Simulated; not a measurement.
# Cl5Ta: molecular dynamics

The plan is to follow the molecule's vibrations and see whether its bonds hold. The start is relaxed first. Runs: 250 steps of 2 fs under a Langevin thermostat at 300 K; 250 steps of 2 fs under a Langevin thermostat at 100 K.

Program: an electronic-structure code. Level of theory: RHF/def2-SVP. These are calculated values, not measurements.

## (1) The system as given

Bond lengths: Ta1–Cl2 2.470 Å, Ta1–Cl3 2.470 Å, Ta1–Cl4 2.470 Å, Ta1–Cl5 2.470 Å, Ta1–Cl6 2.470 Å. Angles: Cl2–Ta1–Cl3 90.0°, Cl2–Ta1–Cl4 90.0°, Cl2–Ta1–Cl5 120.0°, Cl2–Ta1–Cl6 120.0°, Cl3–Ta1–Cl4 180.0°, Cl3–Ta1–Cl5 90.0°, Cl3–Ta1–Cl6 90.0°, Cl4–Ta1–Cl5 90.0°, Cl4–Ta1–Cl6 90.0°, Cl5–Ta1–Cl6 120.0°.

Structure file:

```xyz
6

Ta    0.0000    0.0000    0.0000
Cl    2.4700    0.0000    0.0000
Cl    0.0000    0.0000    2.4700
Cl    0.0000    0.0000   -2.4700
Cl   -1.2350    2.1390    0.0000
Cl   -1.2350   -2.1390    0.0000
```

## (2) Relaxing the start

input.yaml

```yaml
crystal:
  periodic: [false, false, false]
  atoms:
    - { symbol: Ta, position_ang: [0.0, 0.0, 0.0] }
    - { symbol: Cl, position_ang: [2.47, 0.0, 0.0] }
    - { symbol: Cl, position_ang: [0.0, 0.0, 2.47] }
    - { symbol: Cl, position_ang: [0.0, 0.0, -2.47] }
    - { symbol: Cl, position_ang: [-1.235, 2.139, 0.0] }
    - { symbol: Cl, position_ang: [-1.235, -2.139, 0.0] }
basis:
  gaussian: { orbitals: def2-SVP }
hamiltonian:
  xc: hf
relax:
  f_tol: 0.02
  max_steps: 40
output:
  orbitals: {}
```

On the command line:

```bash
> dft run input.yaml --threads 2 --pin off --max-ram 3072MiB --backend cpu --events-out ev --progress --plain --runs-dir out
```

Output, shortened:

```text
Warning: RAYON_NUM_THREADS=2 ignored (pool sized by the plan → 2); use --threads N
[...]
Functional definition: HF
[...]
1206 factors; integrals over basis functions are off by at most 1.9e-4 eV
[...]
mean field -64039.41541656 eV, -2353.4051090837 hartree, gradient 2.2e-5 eV, S^2 0.000000; 0 other end points of the search recorded, 0 dependent functions left out
[...]
reference -64039.41541656 eV, -2353.4051090837 hartree; 49, 49 occupied and 73, 73 virtual orbitals, 1206 factors
relax step   1: F+E_penalty+E_count = -64039.41541656 eV  Δ(F+E_penalty+E_count) = +0.000e0 eV  max|allowed force component| = 2.840e0 eV/Å  Δτ_max = 0.0000 Å  (41 SCF iters, accepted)
[...]
relax step   3: F+E_penalty+E_count = -64040.54624120 eV  Δ(F+E_penalty+E_count) = -4.362e-2 eV  max|allowed force component| = 4.103e-2 eV/Å  Δτ_max = 0.0303 Å  (40 SCF iters, accepted)
[...]
relax step   4: F+E_penalty+E_count = -64040.54639980 eV  Δ(F+E_penalty+E_count) = -1.586e-4 eV  max|allowed force component| = 1.038e-2 eV/Å  Δτ_max = 0.0020 Å  (41 SCF iters, accepted)
1206 factors; integrals over basis functions are off by at most 2.5e-4 eV
mean field -64040.54639980 eV, -2353.4466719513 hartree, gradient 1.6e-5 eV, S^2 0.000000; 1 other end points of the search recorded, 0 dependent functions left out
[...]
reference -64040.54639980 eV, -2353.4466719513 hartree; 49, 49 occupied and 73, 73 virtual orbitals, 1206 factors
Total energy: -64040.54639980 eV, -2353.4466719513 hartree
Atom 0 at     0.000003     0.000000    -0.000000 Å, force     0.000042     0.000000     0.000000 eV/Å
Atom 1 at     2.298450     0.000000     0.000000 Å, force    -0.008451     0.000000    -0.000000 eV/Å
Atom 2 at     0.000012    -0.000000     2.344086 Å, force     0.000007    -0.000000     0.010382 eV/Å
Atom 3 at     0.000012    -0.000000    -2.344086 Å, force     0.000007    -0.000000    -0.010382 eV/Å
Atom 4 at    -1.149238     1.990494     0.000000 Å, force     0.004197    -0.007231    -0.000000 eV/Å
Atom 5 at    -1.149238    -1.990494     0.000000 Å, force     0.004197     0.007231    -0.000000 eV/Å
Dipole moment:    -0.000010     0.000000    -0.000000 e Å
```

Run time: 13 s. Hardware: 2 threads of Arm Neoverse V1, shared host; peak memory 0.32 GiB.

Step by step:

```
step  energy from step 1 (eV)  largest force component (eV/Å)
   1                   0.0000                          2.8404
   2                  -1.0872                          0.7274
   3                  -1.1308                          0.0410
   4                  -1.1310                          0.0104
```

Step 1 is the start.

After: Bond lengths: Ta1–Cl2 2.298 Å, Ta1–Cl3 2.344 Å, Ta1–Cl4 2.344 Å, Ta1–Cl5 2.298 Å, Ta1–Cl6 2.298 Å. Angles: Cl2–Ta1–Cl3 90.0°, Cl2–Ta1–Cl4 90.0°, Cl2–Ta1–Cl5 120.0°, Cl2–Ta1–Cl6 120.0°, Cl3–Ta1–Cl4 180.0°, Cl3–Ta1–Cl5 90.0°, Cl3–Ta1–Cl6 90.0°, Cl4–Ta1–Cl5 90.0°, Cl4–Ta1–Cl6 90.0°, Cl5–Ta1–Cl6 120.0°.

## (3) Run 1

250 steps of 2 fs under a Langevin thermostat at 300 K, from the relaxed start.

input.yaml

```yaml
crystal:
  periodic: [false, false, false]
  atoms:
    - { symbol: Ta, position_ang: [3.0e-06, 0.0, 0.0] }
    - { symbol: Cl, position_ang: [2.29845, 0.0, 0.0] }
    - { symbol: Cl, position_ang: [1.2e-05, 0.0, 2.344086] }
    - { symbol: Cl, position_ang: [1.2e-05, 0.0, -2.344086] }
    - { symbol: Cl, position_ang: [-1.149238, 1.990494, 0.0] }
    - { symbol: Cl, position_ang: [-1.149238, -1.990494, 0.0] }
basis:
  gaussian: { orbitals: def2-SVP }
hamiltonian:
  xc: hf
md:
  timestep: 2.0
  n_steps: 250
  ensemble: nvt_langevin
  temperature: 300.0
  initial_velocities: maxwell_boltzmann
  seed: 929376
  friction: 0.005
```

On the command line:

```bash
> dft run input.yaml --threads 2 --pin off --max-ram 3072MiB --backend cpu --events-out ev --progress --plain --runs-dir out
```

Output, shortened:

```text
Warning: RAYON_NUM_THREADS=2 ignored (pool sized by the plan → 2); use --threads N
[...]
[... 1 set-up line as earlier in the session ...]
[...]
1206 factors; integrals over basis functions are off by at most 1.9e-4 eV
[...]
mean field -64040.54639737 eV, -2353.4466718619 hartree, gradient 2.6e-5 eV, S^2 0.000000; 0 other end points of the search recorded, 0 dependent functions left out
[...]
reference -64040.54639737 eV, -2353.4466718619 hartree; 49, 49 occupied and 73, 73 virtual orbitals, 1206 factors
md step     0: t =     0.00 fs  T =   250.0 K  F+E_penalty+E_count = -64040.54639737 eV  E_kin = 0.193890 eV  (38 SCF iters)
[...]
md step    31: t =    62.00 fs  T =   182.7 K  F+E_penalty+E_count = -64040.44603982 eV  E_kin = 0.141710 eV  (39 SCF iters)
[...]
md step    62: t =   124.00 fs  T =   221.1 K  F+E_penalty+E_count = -64040.45261267 eV  E_kin = 0.171494 eV  (40 SCF iters)
[...]
md step    93: t =   186.00 fs  T =   191.1 K  F+E_penalty+E_count = -64040.42600106 eV  E_kin = 0.148242 eV  (39 SCF iters)
[...]
md step   122: t =   244.00 fs  T =   449.7 K  F+E_penalty+E_count = -64040.50249136 eV  E_kin = 0.348733 eV  (39 SCF iters)
md step   123: t =   246.00 fs  T =   467.7 K  F+E_penalty+E_count = -64040.49829220 eV  E_kin = 0.362694 eV  (39 SCF iters)
```

## (4) The log goes on: dynamics from the start

The log, continued, shortened:

```text
md step   124: t =   248.00 fs  T =   474.5 K  F+E_penalty+E_count = -64040.49112596 eV  E_kin = 0.368011 eV  (39 SCF iters)
[...]
md step   155: t =   310.00 fs  T =   203.2 K  F+E_penalty+E_count = -64040.32397918 eV  E_kin = 0.157566 eV  (39 SCF iters)
[...]
md step   186: t =   372.00 fs  T =   253.7 K  F+E_penalty+E_count = -64040.36438738 eV  E_kin = 0.196736 eV  (40 SCF iters)
[...]
md step   217: t =   434.00 fs  T =   243.3 K  F+E_penalty+E_count = -64040.46869799 eV  E_kin = 0.188695 eV  (39 SCF iters)
[...]
md step   248: t =   496.00 fs  T =   314.2 K  F+E_penalty+E_count = -64040.43298172 eV  E_kin = 0.243658 eV  (39 SCF iters)
md step   249: t =   498.00 fs  T =   274.8 K  F+E_penalty+E_count = -64040.42472352 eV  E_kin = 0.213118 eV  (39 SCF iters)
[...]
md step   250: t =   500.00 fs  T =   241.1 K  F+E_penalty+E_count = -64040.41626527 eV  E_kin = 0.186994 eV  (39 SCF iters)
Total energy: -64040.41626527 eV, -2353.4418895956 hartree
Atom 0 at    -0.536908    -0.089742     0.388552 Å, force    -1.351108    -0.558335     0.682638 eV/Å
Atom 1 at     1.643410    -0.518221     0.708538 Å, force     0.702764    -0.258435     0.369503 eV/Å
Atom 2 at    -1.033101     0.095239     2.720233 Å, force     0.155506    -0.300671    -0.599284 eV/Å
Atom 3 at    -0.240721    -0.201280    -1.896554 Å, force    -0.038374    -0.010059    -0.588827 eV/Å
Atom 4 at    -0.965525     2.142829     0.223728 Å, force    -0.151643     0.342240    -0.134991 eV/Å
Atom 5 at    -2.123782    -1.852097     0.178147 Å, force     0.682854     0.785260     0.270960 eV/Å
Dipole moment:     0.183639     0.051722    -0.089947 e Å
```

Run time: 11 min. Hardware: 2 threads of Arm Neoverse V1, shared host; peak memory 0.32 GiB.

## (5) The trajectory

The trajectory, every 10 steps (energies from step 0):

```csv
time (fs),T (K),potential energy change (meV/atom)
0.0,250,0.0
20.0,129,9.1
40.0,166,7.2
60.0,182,16.4
80.0,236,10.6
100.0,171,21.2
120.0,220,15.8
140.0,205,19.8
160.0,331,9.5
180.0,233,16.1
200.0,178,27.2
220.0,286,22.8
240.0,415,7.3
260.0,364,21.7
280.0,336,30.8
300.0,246,43.0
320.0,333,23.9
340.0,316,21.4
360.0,310,20.2
380.0,222,32.1
400.0,384,13.7
420.0,209,20.5
440.0,247,12.3
460.0,213,28.3
480.0,302,15.0
500.0,241,21.7
```

time (fs), T (K) and a bar:
```
      0.0        250 #############
     22.0        124 
     44.0        184 ######
     66.0        181 ######
     86.0        201 ########
    108.0        138 #
    130.0        184 ######
    152.0        279 ################
    174.0        250 #############
    196.0        192 #######
    218.0        243 ############
    240.0        415 ##############################
    260.0        364 #########################
    282.0        335 ######################
    304.0        201 ########
    326.0        392 ############################
    348.0        366 #########################
    370.0        261 ##############
    392.0        344 #######################
    414.0        256 ##############
    434.0        243 ############
    456.0        208 #########
    478.0        280 ################
    500.0        241 ############
```

Maxima of the velocity power spectrum (cm⁻¹, relative height; resolution about 130 cm⁻¹): 180 (100), 420 (29).

## (6) Positions and forces

Extended XYZ, with forces in eV/Å:

```xyz
6
time_fs=62.0 T=183 dE=0.1004
Ta   -0.079   -0.019    0.028    0.896    0.474   -0.871
Cl    2.225   -0.142    0.023    0.334   -0.043    0.061
Cl    0.069   -0.049    2.320   -0.061   -0.016    0.891
Cl    0.137   -0.016   -2.336   -0.356    0.038    0.225
Cl   -1.163    1.977    0.080   -0.224    0.375   -0.166
Cl   -1.392   -1.839    0.033   -0.589   -0.827   -0.140
6
time_fs=124.0 T=221 dE=0.0938
Ta   -0.109   -0.035    0.117    0.145    0.434   -1.046
Cl    2.196   -0.233    0.093   -0.066   -0.094    0.002
Cl    0.024   -0.095    2.453   -0.305   -0.008   -0.147
Cl    0.013    0.032   -2.270    0.035   -0.125    0.471
Cl   -1.066    2.051    0.018    0.076   -0.154    0.397
Cl   -1.607   -1.761   -0.064    0.115   -0.053    0.324
6
time_fs=188.0 T=205 dE=0.1280
Ta   -0.109   -0.030    0.111   -1.217   -0.263    1.100
Cl    2.152   -0.319    0.127    0.229   -0.004    0.189
Cl   -0.342   -0.262    2.457    0.511    0.197   -0.093
Cl   -0.142   -0.043   -2.197   -0.092    0.130   -0.388
Cl   -0.976    2.103    0.307    0.275   -0.245   -0.332
Cl   -1.617   -1.818    0.107    0.295    0.185   -0.475
6
time_fs=250.0 T=427 dE=0.0654
Ta   -0.211   -0.103    0.181   -0.711   -0.318    0.130
Cl    2.001   -0.501    0.223    0.664   -0.129   -0.053
Cl   -0.425   -0.326    2.527    0.010    0.151   -0.323
Cl   -0.345    0.029   -2.150    0.212    0.065   -0.197
Cl   -0.770    2.112    0.264   -0.125    0.266    0.239
Cl   -1.635   -1.918   -0.034   -0.051   -0.036    0.203
6
time_fs=312.0 T=239 dE=0.2083
Ta   -0.341   -0.198    0.274    1.056    0.705   -1.768
Cl    1.918   -0.660    0.339   -0.418   -0.189    0.038
Cl   -0.510   -0.224    2.537   -0.338   -0.121    1.051
Cl   -0.247    0.071   -2.067   -0.007   -0.313   -0.157
Cl   -0.606    2.115    0.241   -0.322   -0.225    0.478
Cl   -1.850   -1.921   -0.074    0.028    0.143    0.357
6
time_fs=376.0 T=226 dE=0.1950
Ta   -0.392   -0.164    0.286    1.700    0.770    0.094
Cl    1.820   -0.820    0.560   -0.606    0.166   -0.122
Cl   -0.809   -0.240    2.579    0.291    0.235    0.587
Cl   -0.174    0.013   -2.073   -0.178   -0.172    0.524
Cl   -0.819    2.094    0.410   -0.123    0.147   -0.215
Cl   -1.877   -1.825    0.219   -1.086   -1.145   -0.867
6
time_fs=438.0 T=254 dE=0.0726
Ta   -0.446   -0.102    0.367   -0.308   -0.678   -0.157
Cl    1.731   -0.727    0.691   -0.034    0.112   -0.071
Cl   -0.857   -0.136    2.688   -0.060    0.052   -0.342
Cl   -0.253   -0.213   -1.965    0.310    0.256   -0.086
Cl   -0.926    2.142    0.220   -0.006   -0.060    0.133
Cl   -1.992   -1.823    0.050    0.098    0.319    0.522
6
time_fs=500.0 T=241 dE=0.1301
Ta   -0.537   -0.090    0.389   -1.351   -0.558    0.683
Cl    1.643   -0.518    0.709    0.703   -0.258    0.369
Cl   -1.033    0.095    2.720    0.155   -0.301   -0.599
Cl   -0.241   -0.201   -1.897   -0.038   -0.010   -0.589
Cl   -0.966    2.143    0.224   -0.152    0.342   -0.135
Cl   -2.124   -1.852    0.178    0.683    0.785    0.271
```

On run 1: Against a set 300 K the second half averages 291 K with a spread of 62 K. No bond forms or breaks.

(Continued in part 2 of 2.)
